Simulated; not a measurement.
# TmSb2Cl2: one candidate of a structure search, part 4 of 4

The task: take a trial cell of TmSb2Cl2 to zero force and stress.

DFT PBE, scalar-relativistic, plane waves, PAW; 4f electrons in the core of a trivalent norm-conserving potential. Earlier steps stand in the parts before.

### 5 Second relaxation, mesh chosen anew

input.yaml reads:

```yaml
crystal:
  lattice:
    - [4.982805426, 0.0, 0.0]
    - [0.0, 4.982805426, 0.0]
    - [0.0, 0.0, 5.769829607]
  atoms:
    - { symbol: Tm, position: [0.0, 0.0, 0.0] }
    - { symbol: Sb, position: [0.0, 0.5, 0.5] }
    - { symbol: Sb, position: [0.5, 0.0, 0.5] }
    - { symbol: Cl, position: [0.5, 0.5, 0.2388501856] }
    - { symbol: Cl, position: [0.5, 0.5, 0.7611498144] }
basis:
  ecutwfc: 690
kpoints:
  mp_grid: { grid: [8, 8, 8] }
hamiltonian:
  xc: pbe
  pseudopotentials:
    kind: paw
    paw: { Tm: "pseudopotentials/pbe/nc/lanthanide_3plus/Tm.nc.paw" }
scf:
  occupations: { method: gaussian, width: 0.1 }
output:
  forces: true
  stress: true
  eigenvalues: true
relax:
  adjacent_minimum: "off"
  f_tol: 0.01
  max_steps: 80
  cell: { stress_tol: 0.05 }
```

Run with:

```console
> dft run input.yaml --threads 1 --pin off --max-ram 2560MiB --backend cpu --events-out ev --progress --plain --runs-dir out
```

Standard output, shortened:

```text
Warning: RAYON_NUM_THREADS=1 ignored (pool sized by the plan → 1); use --threads N
Tm: read from a norm-conserving record beside PAW files; such a site has no one-centre terms, and under a hybrid no exact exchange with its core (scaled_semilocal), whatever hamiltonian.pseudopotentials.frozen_core_exchange says
[...]
Pseudopotentials: kind: paw
Pseudopotential: Tm, nc, valence charge 11, recommended cutoff 680.284656 eV (normal), <dir>
[...]
  F+E_penalty+E_count = -16375.10862737 eV   max|allowed force component| = 4.252e-3 eV/Å   (the final SCF, on the basis selected at the relaxed cell)
  cell:  # Å, volume = 143.2553 Å³
    - [4.982805426, 0.0, 0.0]
    - [0.0, 4.982805426, 0.0]
    - [0.0, 0.0, 5.769829607]
  atoms:
    - { symbol: Tm, position: [0.0, 0.0, 0.0] }
    - { symbol: Sb, position: [0.0, 0.5, 0.5000000000000001] }
    - { symbol: Sb, position: [0.5, 0.0, 0.5000000000000001] }
    - { symbol: Cl, position: [0.5, 0.5, 0.23885018560000001] }
    - { symbol: Cl, position: [0.5, 0.5, 0.7611498144000001] }
```

Run time: 80 s. Hardware: 1 thread of Arm Neoverse V2, shared host; peak memory 0.79 GiB.

Relaxation path:

| step | energy from step 1 (eV/cell) | largest force component (eV/Å) | pressure (GPa) | volume (Å³) |
| --- | --- | --- | --- | --- |
| 1 | 0.0000 | 0.0042 | 0.02 | 143.26 |
| 2 | 0.0000 | 0.0043 | 0.02 | 143.26 |

Step 1 is the start. Step 2 repeats the geometry before it on a plane-wave basis chosen anew for that cell, so its energy need not be comparable with the rows above.

|  | before | after | change |
| --- | --- | --- | --- |
| a (Å) | 4.983 | 4.983 | 0.0 % |
| b (Å) | 4.983 | 4.983 | 0.0 % |
| c (Å) | 5.770 | 5.770 | 0.0 % |
| volume (Å³/atom) | 28.65 | 28.65 | 0.0 % |
| shortest distance (Å) | 2.756 | 2.756 | 0.0 % |
| space group (0.01 Å) | P4/mmm | P4/mmm | same |

Forces and stress were held to the start's 16 operations: a distortion of lower symmetry was not tested.

### 6 What came out

This closing draws on all 4 parts. Changes of volume or cell count from the first structure of part 1.

```
                                                              quantity                                                                      value
                                symmetry at the end (tolerance 0.05 Å)                                               space group P4/mmm (No. 123)
                                                     conventional cell  a = 4.983 Å, b = 4.983 Å, c = 5.770 Å, α = 90.00°, β = 90.00°, γ = 90.00°
                                                                volume                                                              28.65 Å³/atom
energy over the elements (uncorrected; H, N, O, F and Cl as molecules)                                                              +0.12 eV/atom
                                                       gap on the mesh                                                               none (metal)
```

What this shows: The space group P4/mmm (No. 123) is kept, and the volume per atom shrinks by 7.6 % from the first guess. With a positive formation energy it can't be a ground state. No finished test with a distortion of lower symmetry is shown, so the end may be a saddle point. The runs treat Sb, Tm without spin-orbit coupling. The final runs have no spin polarisation, so a magnetic state may lie lower. The lanthanide's 4f electrons sit in the core of its potential, so it is trivalent by construction and shows no f bands or moments.

